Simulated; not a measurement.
# InTe2: one candidate structure

Where does InTe2 go from the start given, CaC2 type (I4/mmm, No. 139)?

Program: an electronic-structure code. Level of theory: DFT PBE, scalar-relativistic, plane waves, PAW. These are calculated values, not measurements.

**1. The structure to begin with**

The structure is tetragonal, space group I4/mmm (No. 139). Conventional cell: a = 4.871 Å, b = 4.871 Å, c = 7.990 Å, α = 90.00°, β = 90.00°, γ = 90.00°. In (site symmetry 4/mmm) is surrounded by 10 Te at 3.25 to 3.52 Å. Te (site symmetry 4mm) is surrounded by 1 Te at 1.49 Å.

Coordinates:

```
In Te
1.0
    -2.43569    2.43569    3.99478
     2.43569   -2.43569    3.99478
     2.43569    2.43569   -3.99478
In Te
1 2
Direct
  0.00000 0.00000 0.00000
  0.59300 0.59300 0.00000
  0.40700 0.40700 0.00000
```

This is candidate A: CaC2 type (I4/mmm, No. 139).

**2. Quick check of gap, pressure and forces (candidate A)**

Input file input.yaml:

```yaml
crystal:
  lattice:
    - [-2.4356889315, 2.4356889315, 3.9947803041]
    - [2.4356889315, -2.4356889315, 3.9947803041]
    - [2.4356889315, 2.4356889315, -3.9947803041]
  atoms:
    - { symbol: In, position: [0.0, 0.0, 0.0] }
    - { symbol: Te, position: [0.593, 0.593, 0.0] }
    - { symbol: Te, position: [0.407, 0.407, 0.0] }
basis:
  ecutwfc: 420
kpoints:
  mp_grid: { grid: [6, 6, 6] }
hamiltonian:
  xc: pbe
scf:
  occupations: { method: gaussian, width: 0.1 }
  lower_state_search: "off"
output:
  forces: true
  stress: true
  eigenvalues: true
```

Started as:

```console
$ dft run input.yaml --threads 1 --pin off --max-ram 2560MiB --backend cpu --events-out ev --progress --plain --runs-dir out
```

The log of the run, shortened:

```text
Warning: RAYON_NUM_THREADS=1 ignored (pool sized by the plan → 1); use --threads N
[...]
Pseudopotentials: kind: paw
Pseudopotential: In, paw, valence charge 13, recommended cutoff 420 eV (normal), In.paw
Pseudopotential: Te, paw, valence charge 16, recommended cutoff 420 eV (normal), Te.paw
Functional definition: PBE
[...]
Crystal: 3 atoms, lattice volume = 94.797 Å³
Basis set: ecut = 420 eV, 1865 PW (Γ), exchange–correlation on 72×72×72 points (8 copies of the dense FFT grid, shifted against one another)
Bands: 27, of which v1, the nominal top of the filled ones, is band 23 counted from 1 (22 counted from 0)
Symmetry: 16 space group operations
Space group: I4/mmm (ITA 139), of the structure as read, at distance tolerance 4.6e-5 Å
[...]
SCF iter   9: F=-19509.508956 eV  HF=-19509.508956 eV  |F-HF|=3.97e-9  |Δ(HF+E_count)|=   4.47e-7  Δρ=2.33e-6  dr2=5.91e-9  ethr=2.22e-10  ⟨swp⟩=9.0  Hψ=4092  notcnv=0
[...]
SCF converged after 9 iterations
Free energy (F): -19509.508956 eV
[...]
E sigma→0 (E₀):  -19509.500857 eV
Entropy (-TS):   -0.016198 eV (-5.399 meV/atom)
Fermi energy:    9.797629 eV
[...]
--- Forces (eV/Å), atoms counted from 1 ---
  atom   1  In     0.00000000     0.00000000    -0.00000000
  atom   2  Te     0.00000000     0.00000000   174.82382655
  atom   3  Te    -0.00000000    -0.00000000  -174.82382655
[...]
--- Stress (GPa, compression-positive) ---
        4.280376       0.000000       0.000000
        0.000000       4.280376      -0.000000
        0.000000      -0.000000     439.517918
  P = ⅓ Tr σ = 149.3596 GPa (1493.596 kbar)
--- Band table (eV; the first three rows and the last of 30) ---
[... band rows left out ...]
[...]
```

It took 2.7 s on 1 thread of Intel Xeon 6975P-C (Granite Rapids), shared host; peak memory 0.41 GiB.

Read-out: pressure 149.4 GPa, largest force 174.82 eV/Å, gap on this mesh none (metal). Stress or forces are large, so a loose relaxation on a coarse mesh comes first.

(Continued in part 2 of 3.)
